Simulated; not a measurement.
# Tl4Sn5S12: gradients and densities at the nuclei

Program: an electronic-structure code. Level of theory: DFT, PBE, plane-wave PAW, default files, scalar-relativistic, as far as a step names no other. These are calculated values, not measurements.

## (1) The system as given

The structure is triclinic, space group P-1 (No. 2). Conventional cell: a = 7.504 Å, b = 9.875 Å, c = 17.368 Å, α = 105.00°, β = 90.12°, γ = 111.92°. Around Tl (site symmetry 1) lie 5 S at 3.11 to 3.48 Å. Tl (site symmetry 1) has 4 S at 3.02 to 3.39 Å as nearest neighbours. Around Tl (site symmetry 1) lie 3 S at 3.10 to 3.16 Å. Around Tl (site symmetry 1) lie 9 S at 3.20 to 3.68 Å. Sn (site symmetry 1) is surrounded by 5 S at 2.50 to 2.65 Å. Around Sn (site symmetry 1) lie 4 S at 2.39 to 2.47 Å. Sn (site symmetry 1) has 4 S at 2.43 to 2.44 Å as nearest neighbours. Around Sn (site symmetry 1) lie 6 S at 2.55 to 2.64 Å.

Coordinates:

```cif
data_structure
_symmetry_space_group_name_H-M 'P-1'
_symmetry_Int_Tables_number 2
_cell_length_a 7.5040
_cell_length_b 9.8748
_cell_length_c 17.3679
_cell_angle_alpha 104.997
_cell_angle_beta 90.122
_cell_angle_gamma 111.925
_cell_volume 1146.20
loop_
_atom_site_label
_atom_site_type_symbol
_atom_site_symmetry_multiplicity
_atom_site_Wyckoff_symbol
_atom_site_fract_x
_atom_site_fract_y
_atom_site_fract_z
_atom_site_occupancy
Tl1 Tl 2 i 0.31261 0.76163 0.70198 1
Tl2 Tl 2 i 0.10141 0.46254 0.85466 1
Tl3 Tl 2 i 0.41741 0.15287 0.61265 1
Tl4 Tl 2 i 0.62462 0.51741 0.85683 1
Sn1 Sn 2 i 0.68315 0.57437 0.58250 1
Sn2 Sn 2 i 0.01777 0.32359 0.59724 1
Sn3 Sn 2 i 0.88446 0.03180 0.72999 1
Sn4 Sn 2 i 0.68759 0.12736 0.94751 1
Sn5 Sn 2 i 0.18471 0.11932 0.94212 1
S1 S 2 i 0.47158 0.67609 0.52191 1
S2 S 2 i 0.01213 0.70756 0.54555 1
S3 S 2 i 0.73051 0.76264 0.72150 1
S4 S 2 i 0.33036 0.44329 0.67282 1
S5 S 2 i 0.88198 0.05150 0.59270 1
S6 S 2 i 0.81044 0.43952 0.67068 1
S7 S 2 i 0.21046 0.15230 0.79814 1
S8 S 2 i 0.33743 0.91426 0.90801 1
S9 S 2 i 0.69342 0.16380 0.80325 1
S10 S 2 i 0.96189 0.67961 0.00798 1
S11 S 2 i 0.46996 0.67877 0.01685 1
S12 S 2 i 0.17035 0.08202 0.08759 1
```

## (2) First run, atoms as given

File input.yaml:

```yaml
crystal:
  lattice:
    - [7.5039928335, 0.0, 0.0]
    - [-3.6871763882, 9.1606284985, 0.0]
    - [-0.0369505222, -4.859672624, 16.6740932617]
  atoms:
    - { symbol: Tl, position: [0.312608, 0.761628, 0.701983] }
    - { symbol: Tl, position: [0.687392, 0.238372, 0.298017] }
    - { symbol: Tl, position: [0.101407, 0.462544, 0.854664] }
    - { symbol: Tl, position: [0.898593, 0.537456, 0.145336] }
    - { symbol: Tl, position: [0.417406, 0.152875, 0.612654] }
    - { symbol: Tl, position: [0.582594, 0.847125, 0.387346] }
    - { symbol: Tl, position: [0.624624, 0.517411, 0.856832] }
    - { symbol: Tl, position: [0.375376, 0.482589, 0.143168] }
    - { symbol: Sn, position: [0.683147, 0.574369, 0.582497] }
    - { symbol: Sn, position: [0.316853, 0.425631, 0.417503] }
    - { symbol: Sn, position: [0.017771, 0.32359, 0.597244] }
    - { symbol: Sn, position: [0.982229, 0.67641, 0.402756] }
    - { symbol: Sn, position: [0.884462, 0.031798, 0.729986] }
    - { symbol: Sn, position: [0.115538, 0.968202, 0.270014] }
    - { symbol: Sn, position: [0.687589, 0.127358, 0.94751] }
    - { symbol: Sn, position: [0.312411, 0.872642, 0.05249] }
    - { symbol: Sn, position: [0.184713, 0.119321, 0.942123] }
    - { symbol: Sn, position: [0.815287, 0.880679, 0.057877] }
    - { symbol: S, position: [0.471583, 0.676086, 0.521906] }
    - { symbol: S, position: [0.528417, 0.323914, 0.478094] }
    - { symbol: S, position: [0.012132, 0.707556, 0.545553] }
    - { symbol: S, position: [0.987868, 0.292444, 0.454447] }
    - { symbol: S, position: [0.730512, 0.76264, 0.721501] }
    - { symbol: S, position: [0.269488, 0.23736, 0.278499] }
    - { symbol: S, position: [0.330362, 0.443291, 0.672821] }
    - { symbol: S, position: [0.669638, 0.556709, 0.327179] }
    - { symbol: S, position: [0.881979, 0.051497, 0.592704] }
    - { symbol: S, position: [0.118021, 0.948503, 0.407296] }
    - { symbol: S, position: [0.810437, 0.439525, 0.670682] }
    - { symbol: S, position: [0.189563, 0.560475, 0.329318] }
    - { symbol: S, position: [0.210461, 0.152304, 0.798137] }
    - { symbol: S, position: [0.789539, 0.847696, 0.201863] }
    - { symbol: S, position: [0.337429, 0.91426, 0.908014] }
    - { symbol: S, position: [0.662571, 0.08574, 0.091986] }
    - { symbol: S, position: [0.693425, 0.163802, 0.803253] }
    - { symbol: S, position: [0.306575, 0.836198, 0.196747] }
    - { symbol: S, position: [0.961895, 0.679608, 0.007984] }
    - { symbol: S, position: [0.038105, 0.320392, 0.992016] }
    - { symbol: S, position: [0.469958, 0.678771, 0.016852] }
    - { symbol: S, position: [0.530042, 0.321229, 0.983148] }
    - { symbol: S, position: [0.170354, 0.082022, 0.087592] }
    - { symbol: S, position: [0.829646, 0.917978, 0.912408] }
kpoints:
  mp_grid: { grid: [4, 3, 2] }
scf:
  occupations: { method: fermi_dirac, width: 0.02 }
hamiltonian:
  xc: pbe
  pseudopotentials: { kind: paw }
output:
  forces: true
  stress: true
  populations: true
  efg:
    quadrupole_moments_barn: { Sn: -0.132, S: -0.0694 }
    contact_densities: true
```

On the command line:

```sh
> dft run input.yaml --threads 4 --pin off --max-ram 8192MiB --backend cpu --events-out ev --progress --plain --runs-dir out
```

Q: Estimate wall time and peak memory on 4 threads of an Arm CPU, shared host.

About 2.6 min, with a peak of 6.3 GiB.
